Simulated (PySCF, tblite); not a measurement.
# C5H8GeOS: geometry, infrared bands and NMR shifts

Wanted: the infrared bands and NMR shifts of C5H8GeOS (`COc1cs[c]([GeH3])c1`), by calculation.

The runs use tblite 0.8.0 and PySCF 2.14.0, with density-fitted response routines of our own; the level of theory stands in each step. All values are computed, except where a source is named. Atoms count from 0, in the outputs and in this text.

### Step 1. Starting geometry

16 atoms, charge 0, multiplicity 1; geometry from: force field or distance geometry start.

Bonds of the start (Å): C0–O1 1.39, O1–C2 1.44, C2–C3 1.35, C3–S4 1.80, S4–C5 1.79, C5–Ge6 1.92, C5–C7 1.34, C7–C2 1.35, C0–H8 1.13, C0–H9 1.14, C0–H10 1.10, C3–H11 1.09, Ge6–H12 1.55, Ge6–H13 1.57, Ge6–H14 1.55, C7–H15 1.12.

### Step 2. Relaxing the molecule with GFN2-xTB

What the job is given:

```
{"job": {"kind": "relax", "xc": "GFN2-xTB", "basis": "xTB"}, "charge": 0, "multiplicity": 1}
C     -2.677500     0.787300     0.265300
O     -2.227300    -0.525600     0.203700
C     -0.840300    -0.874400     0.078600
C     -0.475600    -2.176500     0.022900
S      1.316300    -2.161300    -0.139200
C      1.397400    -0.368600    -0.148800
Ge     2.970900     0.729800    -0.300600
C      0.130100     0.060700    -0.012600
H     -2.965200     1.122800    -0.772800
H     -3.680600     0.791200     0.812200
H     -1.986900     1.477400     0.761400
H     -1.124800    -3.048100     0.093100
H      4.048100    -0.009400    -1.128000
H      3.561000     0.929100     1.136200
H      2.653100     2.123800    -0.906300
H     -0.106200     1.150700     0.023500
```

Launch:

```sh
OMP_NUM_THREADS=1 python probes_run.py task.json out
```

This one command runs all jobs of the session in turn.

**Question.** This job is followed by: GFN2-xTB harmonic vibrations, gas phase; GIAO PBE0/pcSseg-1 NMR shielding, non-relativistic, gas phase. Predict these results of the whole session: strongest single infrared mode (GFN2-xTB); zero-point energy (GFN2-xTB); 13C shifts against TMS (PBE0/pcSseg-1); 1H shifts against TMS (PBE0/pcSseg-1, means over atoms taken as alike); 17O shifts against H2O (PBE0/pcSseg-1); 33S shifts against CS2 (PBE0/pcSseg-1); 73Ge shifts against GeMe4 (PBE0/pcSseg-1).

**Answer**, as computed:

| quantity | value |
| --- | --- |
| strongest single infrared mode (GFN2-xTB) | 772 cm⁻¹, 440 km/mol |
| zero-point energy (GFN2-xTB) | 68.0 kcal/mol |
| 13C shifts against TMS (PBE0/pcSseg-1) | 165.1, 135.4, 125.3, 118.4, 58.4 ppm |
| 1H shifts against TMS (PBE0/pcSseg-1, means over atoms taken as alike) | 6.91, 6.69, 4.18, 3.99 ppm |
| 17O shifts against H2O (PBE0/pcSseg-1) | 88.0 ppm |
| 33S shifts against CS2 (PBE0/pcSseg-1) | 225 ppm |
| 73Ge shifts against GeMe4 (PBE0/pcSseg-1) | -241 ppm |

What this shows: The optimisation took 65 steps and gained 0.740 eV; among the close pairs (by a distance rule), C3–S4 changed most, from 1.799 to 1.713 Å. All 42 modes are real, so the xTB geometry is a minimum. The strongest single mode, at 772 cm⁻¹, is spread over several atoms, H14, H12, H13 among them. GFN2-xTB is a fitted tight-binding method: band positions and strengths are rough. Its intensities can rank the bands wrongly. At PBE0/pcSseg-1: The largest span, 339 ppm, is at S4, where the paramagnetic term is -779 ppm. NICS(1)zz of -25 ppm above the planar ring from C2 marks a diatropic (aromatic) ring current. Spin-orbit coupling is left out, which matters for shieldings and couplings at and beside the heavy atoms.

Wall-clock times with 16 atoms in the input: PBE0/pcSseg-1 NMR shielding in PySCF, 63 s, on one thread of Arm Neoverse N1. The times give a sense of scale. The hosts were shared, so the times are rough.
